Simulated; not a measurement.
# EuFe2P2: the cost of one run

Program: an electronic-structure code. Level of theory: DFT r²SCAN, scalar-relativistic, plane waves, PAW. These are calculated values, not measurements.

## (1) The starting structure

The structure is tetragonal, space group I4/mmm (No. 139). The conventional cell has a = 3.776 Å, b = 3.776 Å, c = 10.758 Å, α = 90.00°, β = 90.00°, γ = 90.00°. Eu (site symmetry 4/mmm) has 8 P at 3.12 Å and 8 Fe at 3.29 Å as nearest neighbours. Fe (site symmetry -4m2) has 4 P at 2.17 Å as nearest neighbours. Around P (site symmetry 4mm) lie 4 Fe at 2.17 Å and 4 Eu at 3.12 Å.

Coordinates:

```xyz
5
Lattice="-1.8880 1.8880 5.3791 1.8880 -1.8880 5.3791 1.8880 1.8880 -5.3791" Properties=species:S:1:pos:R:3 pbc="T T T"
Eu    0.0000    0.0000    0.0000
Fe    0.0000    1.8880    2.6895
Fe    1.8880    0.0000    2.6895
P     0.0000    0.0000    6.9929
P     0.0000    0.0000    3.7652
```

An earlier run at r²SCAN left this cell at 15.339 Å³/atom and -0.06 GPa (14×14×14 mesh).

## (2) Field gradients and densities at the nuclei

input.yaml reads:

```yaml
crystal:
  lattice:
    - [-1.8880159821, 1.8880159821, 5.3790510247]
    - [1.8880159821, -1.8880159821, 5.3790510247]
    - [1.8880159821, 1.8880159821, -5.3790510247]
  atoms:
    - { symbol: Eu, position: [0.0, 0.0, 0.0], spin: 7.42 }
    - { symbol: Fe, position: [0.75, 0.25, 0.5], spin: -0.09 }
    - { symbol: Fe, position: [0.25, 0.75, 0.5], spin: -0.09 }
    - { symbol: P, position: [0.6500142098, 0.6500142098, 0.0] }
    - { symbol: P, position: [0.3499857902, 0.3499857902, 0.0] }
basis:
  ecutwfc: 500
  ecutrho_ratio: 4
kpoints:
  mp_grid: { grid: [14, 14, 14] }
hamiltonian:
  xc: r2scan
scf:
  occupations: { method: gaussian, width: 0.05 }
output:
  forces: true
  stress: true
  eigenvalues: true
  populations: true
  efg:
    contact_densities: true
    quadrupole_moments_barn: { Eu: 0.903, Fe: 0.16 }
magnetization:
  spin_polarized: true
checkpoint:
  read: start.run
  write: ck
  compress: false
  write_wavefunctions: false
  write_every: 100000
```

start.run is the folder with the converged state of an earlier run on this cell.

On the command line:

```console
dft run input.yaml --threads 2 --pin off --max-ram 5120MiB --backend cpu --events-out ev --progress --plain --runs-dir out
```

Q: Estimate wall time and peak memory on 2 threads of Arm Neoverse N1, shared host.

About 3.2 min, with a peak of 1.6 GiB.
